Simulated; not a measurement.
# SrLiH3 (Pm-3m): displacement scan with seeded SCF runs in Python

Wanted for SrLiH3 (Pm-3m): a displacement scan with seeded SCF runs.

Program: an electronic-structure code through its Python package. Level of theory: DFT PBE, plane waves, PAW. These are calculated values, not measurements.

## Step 1: Starting point

The structure is cubic, space group Pm-3m (No. 221). Conventional cell: a = 4.631 Å, b = 4.631 Å, c = 4.631 Å, α = 90.00°, β = 90.00°, γ = 90.00°. Li (site symmetry m-3m) has 12 H at 3.27 Å as nearest neighbours. Sr (site symmetry m-3m) is surrounded by 6 H at 2.32 Å. H (site symmetry 4/mmm) is surrounded by 2 Sr at 2.32 Å and 4 Li at 3.27 Å.

The script holds or builds the structure itself.

## Step 2: The code

The input, walk.py:

```python
'''A displacement scan in SrLiH3 with warm starts.'''

from dataclasses import dataclass

import dft as az
import numpy as np


@dataclass(frozen=True)
class Options:
    mesh: tuple[int, ...] = (3, 3, 3)
    smearing: str = 'fixed'


settings = Options()


def main() -> None:
    cell = (
        az.Lattice.of((4.630791, 0.0, 0.0), (0.0, 4.630791, 0.0), (0.0, 0.0, 4.630791))
        .atom('Li', (0.0, 0.0, 0.0))
        .atom('Sr', (0.5, 0.5, 0.5))
        .atom('H', (0.0, 0.5, 0.5))
        .atom('H', (0.5, 0.0, 0.5))
        .atom('H', (0.5, 0.5, 0.0))
    )

    start = np.array(cell.resolved().sites[2].position)
    previous, rows = None, []
    for step in range(5):
        target = start + step * 0.005 * np.eye(3)[1]
        job = (
            cell.move(2, to=target).calculation()
            .functional(az.Functional.PBE)
            .kpoints(*settings.mesh)
            .occupations(settings.smearing)
            .forces()  # eV per angstrom
        )
        session = job.session()
        if previous is not None:
            session.seed_next_step(previous)
        previous = session.plan(retain='wavefunctions').execute()
        r = previous.report
        shift = float(np.linalg.norm((target - start) @ np.array(r['lattice']['cell_ang'])))
        rows.append((step, shift, r['lagrangian_ev'], float(np.linalg.norm(r['forces_ev_ang'][2])), r['n_iterations'], r['n_symmetry_ops']))
    rows = [(row[0], row[1], 1000 * (row[2] - rows[0][2]), *row[3:]) for row in rows]
    print('          step         moved A          dE meV  force on it eV/A      iterations  symmetry operations')
    for row in rows:
        print(f'{str(row[0]):>14s}  {row[1]:14.4f}  {row[2]:14.3f}  {row[3]:16.4f}  {row[4]:14d}  {row[5]:19d}')


if __name__ == '__main__':
    main()
```

## Step 3: The calls as engine input

The package turns the script's settings into the engine's input (first run):

```yaml
crystal:
  lattice:
    - [4.630791, 0.0, 0.0]
    - [0.0, 4.630791, 0.0]
    - [0.0, 0.0, 4.630791]
  atoms:
    - { symbol: Li, position: [0.0, 0.0, 0.0] }
    - { symbol: Sr, position: [0.5, 0.5, 0.5] }
    - { symbol: H, position: [0.0, 0.5, 0.5] }
    - { symbol: H, position: [0.5, 0.0, 0.5] }
    - { symbol: H, position: [0.5, 0.5, 0.0] }
kpoints:
  mp_grid:
    grid: [3, 3, 3]
hamiltonian:
  xc: pbe
scf:
  occupations:
    method: fixed
output:
  forces: true
```

## Step 4: Running it

Run with:

```
$ python walk.py
```

**Question.** What results will this script give? Wanted: range of energy; lowest point, shift of atom 3 from run 1.

**Answer**, as computed:

| quantity | value |
| --- | --- |
| runs compared | 5 |
| range of energy | 0.35 meV/atom |
| lowest point, shift of atom 3 from run 1 (Å) | 0.093 |

What this shows: The lowest point is at the last value of the scan; the highest lies 0.3 meV/atom above it. Notes:
- The k-point mesh is coarse, so energy and stress aren't converged.
- The structure comes from a database of computed cells and needn't be a stable or known phase.
- The first step keeps the crystal's symmetry; the moved atom lowers it.

Timing: 6 timed runs behind this (inputs of 5 atoms) took 0.37 to 3.3 s of wall time each (median 0.58 s), on one thread of Intel Xeon 6975P-C (Granite Rapids). The hosts were shared, so the times are rough. The program was a development build.
